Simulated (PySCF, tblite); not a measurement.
# C₄H₁₄GeSi₂: geometry, infrared bands and NMR shifts

Aim: predict the infrared bands and NMR shifts of C₄H₁₄GeSi₂ (`C=CC[SiH2][SiH2][GeH2][CH3]`).

Programs: tblite 0.8.0 and PySCF 2.14.0, with density-fitted response routines of our own. Each step states its level of theory. These are calculated values for one molecule in the gas phase, unless marked as measured. Atoms are numbered from 0 throughout.

## Step 1: The molecule as given

21 atoms, charge 0, multiplicity 1; geometry from: force field or distance geometry start.

Bonds of the start (Å): C0–C1 1.33, C1–C2 1.51, C2–Si3 1.86, Si3–Si4 2.24, Si4–Ge5 2.31, Ge5–C6 1.95, C0–H7 1.09, C0–H8 1.09, C1–H9 1.09, C2–H10 1.12, C2–H11 1.10, Si3–H12 1.48, Si3–H13 1.47, Si4–H14 1.47, Si4–H15 1.47, Ge5–H16 1.56, Ge5–H17 1.54, C6–H18 1.10, C6–H19 1.11, C6–H20 1.11.

## Step 2: Relaxing the molecule with GFN2-xTB

The job: settings as JSON, then the geometry in Å.

```
{"job": {"kind": "relax", "xc": "GFN2-xTB", "basis": "xTB"}, "charge": 0, "multiplicity": 1}
C     -3.358600     0.485000    -0.169900
C     -2.149700     0.963200    -0.443700
C     -1.170700     0.205600    -1.303000
Si    -0.514900    -1.301700    -0.439400
Si     0.447900    -0.703500     1.496800
Ge     1.902500     1.038100     1.060000
C      3.112600     0.515600    -0.372900
H     -4.040100     1.065100     0.458500
H     -3.692000    -0.469200    -0.568500
H     -1.855000     1.923000    -0.028400
H     -1.675800    -0.093700    -2.256500
H     -0.325100     0.865700    -1.549600
H     -1.614100    -2.250000    -0.146700
H      0.493500    -1.955700    -1.292200
H     -0.586900    -0.240900     2.435200
H      1.180800    -1.841200     2.067900
H      2.721300     1.371300     2.343600
H      1.094800     2.275700     0.615500
H      2.521600     0.287600    -1.274900
H      3.823000     1.342800    -0.575600
H      3.676100    -0.382900    -0.056600
```

Run with:

```console
$ OMP_NUM_THREADS=1 python probes_run.py task.json out
```

The driver reads the jobs from task.json and runs them one after another.

Standard output:

```text
step      E/eV     max force
  0    -571.88933    1.579
  1    -571.99301    0.539
  2    -572.03752    0.439
  3    -572.06400    0.505
  4    -572.09466    0.456
  5    -572.12090    0.370
  6    -572.13843    0.452
  7    -572.15718    0.393
  8    -572.17245    0.336
  9    -572.18219    0.205
 10    -572.18713    0.145
 11    -572.19057    0.163
 12    -572.19405    0.160
 13    -572.19710    0.127
 14    -572.19909    0.129
 15    -572.20016    0.100
 16    -572.20079    0.053
 17    -572.20130    0.060
 18    -572.20187    0.073
 19    -572.20253    0.093
 20    -572.20321    0.071
 21    -572.20381    0.050
 22    -572.20437    0.060
 23    -572.20502    0.079
 24    -572.20583    0.094
 25    -572.20670    0.072
 26    -572.20757    0.071
 27    -572.20849    0.077
 28    -572.20967    0.097
 29    -572.21137    0.117
 30    -572.21371    0.118
 31    -572.21633    0.128
 32    -572.21899    0.145
 33    -572.22196    0.153
 34    -572.22522    0.139
 35    -572.22804    0.127
 36    -572.22988    0.116
 37    -572.23018    0.178
 38    -572.23213    0.078
 39    -572.23305    0.066
 40    -572.23547    0.090
 41    -572.23691    0.109
 42    -572.23822    0.083
 43    -572.23917    0.064
 44    -572.23983    0.055
 45    -572.24038    0.054
 46    -572.24089    0.054
 47    -572.24129    0.048
 48    -572.24168    0.055
 49    -572.24217    0.054
 50    -572.24281    0.057
 51    -572.24347    0.064
 52    -572.24395    0.073
 53    -572.24423    0.043
 54    -572.24447    0.040
 55    -572.24474    0.033
 56    -572.24499    0.044
 57    -572.24523    0.052
 58    -572.24553    0.050
 59    -572.24592    0.067
 60    -572.24638    0.064
 61    -572.24681    0.048
 62    -572.24713    0.042
 63    -572.24739    0.039
 64    -572.24770    0.054
 65    -572.24810    0.055
 66    -572.24850    0.047
 67    -572.24875    0.028
 68    -572.24888    0.024
 69    -572.24899    0.028
 70    -572.24915    0.044
 71    -572.24934    0.046
 72    -572.24955    0.040
 73    -572.24972    0.042
 74    -572.24988    0.031
 75    -572.25007    0.040
 76    -572.25028    0.034
 77    -572.25048    0.034
 78    -572.25066    0.035
 79    -572.25081    0.031
 80    -572.25096    0.030
 81    -572.25110    0.034
 82    -572.25122    0.029
 83    -572.25129    0.020
 84    -572.25134    0.018
 85    -572.25140    0.026
 86    -572.25148    0.031
 87    -572.25157    0.026
 88    -572.25166    0.021
 89    -572.25174    0.020
 90    -572.25182    0.023
 91    -572.25193    0.027
 92    -572.25205    0.027
 93    -572.25216    0.020
 94    -572.25225    0.024
 95    -572.25235    0.028
 96    -572.25251    0.031
 97    -572.25276    0.043
 98    -572.25308    0.045
 99    -572.25337    0.036
100    -572.25356    0.030
101    -572.25368    0.031
102    -572.25379    0.031
103    -572.25395    0.043
104    -572.25416    0.043
105    -572.25438    0.039
106    -572.25453    0.023
107    -572.25462    0.018
108    -572.25469    0.025
109    -572.25480    0.034
110    -572.25496    0.039
111    -572.25513    0.036
112    -572.25524    0.034
113    -572.25534    0.024
114    -572.25543    0.029
115    -572.25556    0.024
116    -572.25569    0.026
117    -572.25580    0.024
118    -572.25589    0.025
119    -572.25599    0.023
120    -572.25613    0.034
121    -572.25631    0.031
122    -572.25650    0.034
123    -572.25666    0.021
124    -572.25677    0.020
125    -572.25683    0.019
126    -572.25690    0.017
127    -572.25698    0.016
128    -572.25706    0.019
129    -572.25712    0.018
130    -572.25716    0.017
131    -572.25720    0.015
132    -572.25726    0.019
133    -572.25731    0.018
134    -572.25737    0.016
135    -572.25742    0.018
136    -572.25747    0.021
137    -572.25753    0.020
138    -572.25758    0.016
139    -572.25762    0.019
140    -572.25767    0.017
141    -572.25771    0.022
142    -572.25774    0.018
143    -572.25776    0.011
144    -572.25778    0.008
```

Relaxation path: (not every step is listed)

```csv
step,energy from step 0 (eV),largest force (eV/Å)
0,0.0000,1.5791
1,-0.1037,0.5388
2,-0.1482,0.4385
3,-0.1747,0.5052
4,-0.2053,0.4562
5,-0.2316,0.3698
6,-0.2491,0.4521
7,-0.2679,0.3932
8,-0.2831,0.3364
21,-0.3145,0.0498
34,-0.3359,0.1385
47,-0.3520,0.0481
60,-0.3571,0.0643
73,-0.3604,0.0419
86,-0.3622,0.0309
99,-0.3640,0.0357
112,-0.3659,0.0336
125,-0.3675,0.0194
138,-0.3682,0.0156
139,-0.3683,0.0192
140,-0.3683,0.0169
141,-0.3684,0.0217
142,-0.3684,0.0177
143,-0.3684,0.0108
144,-0.3685,0.0075
```

Close pairs (by a distance rule), those that changed most:

```csv
bond,before (Å),after (Å),change (Å)
Si3–Si4,2.244,2.322,+0.078
C2–Si3,1.857,1.918,+0.061
Ge5–H16,1.559,1.515,-0.044
Si4–Ge5,2.311,2.354,+0.043
C2–H10,1.120,1.090,-0.030
Ge5–C6,1.947,1.975,+0.028
Ge5–H17,1.543,1.516,-0.027
C6–H19,1.109,1.087,-0.022
```

The end geometry stands in the next job.

## Step 3: Infrared spectrum with GFN2-xTB

The job: settings as JSON, then the geometry in Å.

```
{"job": {"kind": "ir", "xc": "GFN2-xTB", "basis": "xTB"}, "charge": 0, "multiplicity": 1}
C     -3.436430     0.860321    -0.419490
C     -2.119716     0.789675    -0.340503
C     -1.254959    -0.005593    -1.248285
Si    -0.609273    -1.566827    -0.340876
Si     0.561455    -0.862462     1.536603
Ge     1.854098     1.047396     1.064359
C      3.186810     0.737006    -0.359832
H     -4.022939     1.434948     0.276717
H     -3.983661     0.347337    -1.193909
H     -1.596253     1.315956     0.450985
H     -1.807483    -0.285804    -2.144723
H     -0.398831     0.598026    -1.559427
H     -1.768317    -2.421562    -0.055769
H      0.221353    -2.298986    -1.311874
H     -0.319083    -0.562793     2.672967
H      1.473291    -1.905143     2.028795
H      2.616135     1.617379     2.242642
H      1.047832     2.253539     0.623613
H      2.699820     0.458524    -1.291842
H      3.789390     1.621651    -0.547679
H      3.857840    -0.072726    -0.082943
```

Standard output:

```text
mode    cm-1     km/mol
  1      22.3      0.23
  2      34.6      0.10
  3      48.1      0.19
  4      61.6      0.95
  5      87.7      0.14
  6     112.7      1.64
  7     126.5      0.76
  8     145.4      0.31
  9     246.1      1.89
 10     314.2     34.57
 11     327.3     23.27
 12     356.8      5.78
 13     406.5      2.32
 14     414.7      3.10
 15     455.4      8.35
 16     539.8     34.09
 17     553.0     12.70
 18     572.9     42.86
 19     577.2    240.63
 20     596.6    307.56
 21     596.8    158.35
 22     641.0    190.01
 23     657.0    109.72
 24     753.4     83.03
 25     788.7    122.17
 26     793.3    238.39
 27     803.7    390.47
 28     825.8      3.15
 29     830.0    103.70
 30     881.5      9.38
 31     884.1    216.41
 32     954.6     15.68
 33    1018.6      9.34
 34    1054.0     19.45
 35    1178.9     31.61
 36    1203.3      6.16
 37    1300.0      3.43
 38    1336.4      2.82
 39    1413.5      8.55
 40    1464.7      2.55
 41    1473.9      0.37
 42    1475.8      0.76
 43    1710.7     31.41
 44    1855.2    382.51
 45    1920.5    628.35
 46    2164.3    104.60
 47    2180.7    380.78
 48    2194.2    434.31
 49    2209.4    314.75
 50    2946.7     46.05
 51    2991.7     16.43
 52    3003.1     39.47
 53    3009.1     32.93
 54    3016.8     16.93
 55    3017.5     70.27
 56    3096.3     27.81
 57    3123.3     44.80
```

Which atoms move in the most intense modes:

```
cm⁻¹  km/mol                         atoms
 577   240.6   C6 46 %, Ge5 16 %, H14 11 %
 597   307.6             H16 15 %, C6 14 %
 804   390.5  H13 19 %, H19 15 %, H12 14 %
1855   382.5            H17 56 %, H16 43 %
1920   628.4            H16 56 %, H17 42 %
2181   380.8                      H15 93 %
2194   434.3                      H14 86 %
2209   314.8                      H12 95 %
```

## Step 4: Shielding tensors: PBE0/pcSseg-1

The job, as its differences from that of step 3:

```diff
@@ -1,2 +1,2 @@
-{"job": {"kind": "ir", "xc": "GFN2-xTB", "basis": "xTB"}, "charge": 0, "multiplicity": 1}
+{"job": {"kind": "nmr", "xc": "PBE0", "basis": "pcSseg-1"}, "charge": 0, "multiplicity": 1}
 C     -3.436430     0.860321    -0.419490
```

Level: GIAO PBE0/pcSseg-1 NMR shielding, non-relativistic, gas phase.

Standard output:

```text
coarse grid: 75568 points
cycle   1  E = -2815.7639489705  dE = -3.988e-01  |g| = 9.321e-01  |ddm| = 4.076e+00
cycle   2  E = -2815.7320048804  dE =  3.194e-02  |g| = 9.519e-01  |ddm| = 1.055e+00
cycle   3  E = -2815.8500261183  dE = -1.180e-01  |g| = 8.664e-02  |ddm| = 6.791e-01
cycle   4  E = -2815.8514651442  dE = -1.439e-03  |g| = 2.561e-02  |ddm| = 9.952e-02
cycle   5  E = -2815.8516460478  dE = -1.809e-04  |g| = 5.570e-03  |ddm| = 2.863e-02
cycle   6  E = -2815.8516529433  dE = -6.895e-06  |g| = 2.068e-03  |ddm| = 7.172e-03
final grid: 156936 points
cycle   7  E = -2815.8515842679  dE =  1.615e-06  |g| = 3.358e-03  |ddm| = 5.869e-03
cycle   8  E = -2815.8515782436  dE =  6.024e-06  |g| = 5.871e-03  |ddm| = 7.565e-03
cycle   9  E = -2815.8515872428  dE = -8.999e-06  |g| = 2.288e-04  |ddm| = 4.750e-03
cycle  10  E = -2815.8515872604  dE = -1.753e-08  |g| = 5.065e-05  |ddm| = 3.727e-04
cycle  11  E = -2815.8515872606  dE = -2.201e-10  |g| = 5.011e-06  |ddm| = 2.837e-05
converged SCF energy = -2815.8515872606

GIAO shielding tensors (ppm)
atom      isotropic    diamagn.    paramagn.     s11        s22        s33       span
  0 C       67.216     251.581    -184.365    -44.784     89.602    156.830    201.614
  1 C       42.838     258.313    -215.475    -81.278     49.515    160.276    241.553
  2 C      164.768     254.016     -89.248    152.836    155.948    185.520     32.684
  3 Si     420.038     881.367    -461.330    383.608    413.373    463.132     79.525
  4 Si     472.130     881.790    -409.660    463.230    465.944    487.215     23.985
  5 Ge    1585.175    2759.026   -1173.850   1523.096   1540.729   1691.701    168.606
  6 C      193.812     251.568     -57.756    189.840    193.625    197.972      8.132
  7 H       26.534      29.287      -2.753     23.118     25.184     31.300      8.182
  8 H       26.354      30.246      -3.892     22.672     25.383     31.007      8.334
  9 H       25.558      34.259      -8.701     22.048     23.671     30.954      8.906
 10 H       29.622      32.259      -2.637     25.597     27.830     35.439      9.843
 11 H       29.981      34.040      -4.059     26.092     29.302     34.550      8.457
 12 H       27.862      30.129      -2.267     24.048     25.862     33.675      9.626
 13 H       27.489      30.455      -2.966     24.177     25.363     32.928      8.750
 14 H       28.131      29.829      -1.698     24.496     25.374     34.522     10.026
 15 H       28.307      29.654      -1.347     24.103     25.894     34.924     10.822
 16 H       27.772      30.040      -2.269     20.819     22.339     40.157     19.338
 17 H       27.859      31.698      -3.840     21.545     23.300     38.730     17.185
 18 H       31.487      32.870      -1.383     25.336     30.302     38.823     13.486
 19 H       31.208      28.439       2.769     25.476     27.490     40.659     15.183
 20 H       31.465      29.703       1.762     26.119     28.594     39.681     13.562
```

Run time: 57 s. Hardware: 1 thread of Arm Neoverse V1, shared host; peak memory 0.96 GiB.

Shifts follow as δ = σ(reference) − σ, with reference shieldings (ppm) from runs at the same level and on the same kind of geometry: ¹H TMS 31.72, ¹³C TMS 186.9, ²⁹Si TMS 349.2, ⁷³Ge GeMe4 1331. The references are single molecules in the gas phase. Atoms listed in one row are averaged.

| atoms | environment | σ (ppm) | δ (ppm) |
| --- | --- | --- | --- |
| C1 | alkene CH | 42.8 | 144.1 |
| C0 | terminal =CH2 carbon | 67.2 | 119.7 |
| C2 | allylic sp3 CH2 bonded to Si | 164.8 | 22.2 |
| C6 | methyl carbon bonded to Ge | 193.8 | -6.9 |
| H9 | hydrogen on an alkene CH | 25.56 | 6.16 |
| H8 | hydrogen on a terminal =CH2 carbon | 26.35 | 5.36 |
| H7 | hydrogen on a terminal =CH2 carbon | 26.53 | 5.18 |
| H12, H13 | hydrogen on a silicon bonded to C, Si | 27.68 | 4.04 |
| H16, H17 | hydrogen on a germanium bonded to C, Si | 27.81 | 3.90 |
| H14, H15 | hydrogen on a silicon bonded to Ge, Si | 28.22 | 3.50 |
| H10, H11 | hydrogen on an allylic sp3 CH2 bonded to Si | 29.80 | 1.92 |
| H18, H19, H20 | hydrogen on a methyl carbon bonded to Ge | 31.39 | 0.33 |
| Si3 | silicon bonded to C, Si, 2 H | 420.0 | -70.9 |
| Si4 | silicon bonded to Ge, Si, 2 H | 472.1 | -123.0 |
| Ge5 | germanium bonded to C, Si, 2 H | 1585 | -254 |

The run also stored atomic charges by several schemes (e):

```
atoms  Mulliken    IAO  Hirshfeld  ESP fit
   C0     -0.14  -0.33      -0.11    -0.56
   C1     -0.28  -0.12      -0.04     0.03
   C2     -0.48  -0.52      -0.15    -0.40
  Si3      0.37   0.47       0.25     0.42
  Si4      0.14   0.14       0.15    -0.07
  Ge5     -0.05   0.36       0.24     0.40
   C6     -0.54  -0.66      -0.20    -0.46
```

Mayer bond orders: C0–C1 1.98, C1–C2 1.04, C2–Si3 0.89, Si3–Si4 0.89, Si4–Ge5 0.89, Ge5–C6 0.99.

## Step 5: Results

| quantity | value |
| --- | --- |
| strongest single infrared mode (GFN2-xTB) | 1920 cm⁻¹, 628 km/mol |
| zero-point energy (GFN2-xTB) | 95.5 kcal/mol |
| ¹³C shifts against TMS (PBE0/pcSseg-1) | 144.1, 119.7, 22.2, -6.9 ppm |
| ¹H shifts against TMS (PBE0/pcSseg-1, means over atoms taken as alike) | 6.16, 5.36, 5.18, 4.04, 3.90, 3.50, 1.92, 0.33 ppm |
| ²⁹Si shifts against TMS (PBE0/pcSseg-1) | -70.9, -123.0 ppm |
| ⁷³Ge shifts against GeMe4 (PBE0/pcSseg-1) | -254 ppm |

In words: The optimisation took 144 steps and gained 0.368 eV; among the close pairs (by a distance rule), Si3–Si4 changed most, from 2.244 to 2.322 Å. No mode is imaginary among the 57: a minimum at this level. The strongest single mode, at 1920 cm⁻¹, moves mainly H16 and H17. Unscaled tight-binding wavenumbers are off by several per cent, some by more. Its intensities can rank the bands wrongly. The most deshielded carbon is C1 (alkene CH), at 144.1 ppm: as expected for a trigonal carbon in a double bond. H9 (hydrogen on an alkene CH) lies farthest downfield among hydrogen, at 6.16 ppm; attached to an sp2 carbon and in the plane of the double bond. At PBE0/pcSseg-1: The largest span, 242 ppm, is at C1, where the paramagnetic term is -215 ppm. Spin-orbit coupling is left out, which matters for shieldings and couplings at and beside the heavy atoms.
